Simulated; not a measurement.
# YSi: the cost of one run

Program: an electronic-structure code. Level of theory: reference: DFT r2SCAN, plane waves, PAW, scalar-relativistic, no spin polarisation. These are calculated values, not measurements.

## 1. Starting point

Symmetry: Fm-3m, No. 225, cubic system. Conventional cell: a = 5.669 Å, b = 5.669 Å, c = 5.669 Å, α = 90.00°, β = 90.00°, γ = 90.00°. Si (site symmetry m-3m) has 6 Y at 2.83 Å as nearest neighbours. Y (site symmetry m-3m) has 6 Si at 2.83 Å as nearest neighbours.

As a file:

```xyz
2
Lattice="0.0000 2.8345 2.8345 2.8345 0.0000 2.8345 2.8345 2.8345 0.0000" Properties=species:S:1:pos:R:3 pbc="T T T"
Si    0.0000    0.0000    0.0000
Y     2.8345    2.8345    2.8345
```

## 2. The reference run

Contents of input.yaml:

```yaml
crystal:
  lattice:
    - [0.0, 2.834533, 2.834533]
    - [2.834533, 0.0, 2.834533]
    - [2.834533, 2.834533, 0.0]
  atoms:
    - { symbol: Si, position: [0.0, 0.0, 0.0] }
    - { symbol: "Y", position: [0.5, 0.5, 0.5] }
  symmetry: { tolerance: 0.0003 }
kpoints:
  mp_grid: { grid: [6, 6, 6], shift: [0, 0, 0] }
magnetization:
  spin_polarized: false
scf:
  occupations: { method: fermi_dirac, width: 0.1492 }
hamiltonian:
  pseudopotentials: { kind: paw }
  xc: r2scan
basis:
  ecutwfc: 500
output:
  forces: true
  stress: true
  eigenvalues: true
```

The run is started by

```
> dft run input.yaml --threads 1 --pin off --max-ram 2560MiB --backend cpu --events-out ev --progress --plain --runs-dir out
```

Q: Estimate wall time and peak memory on 1 thread of Arm Neoverse V2, shared host.

About 1.9 s, with a peak of 0.39 GiB.
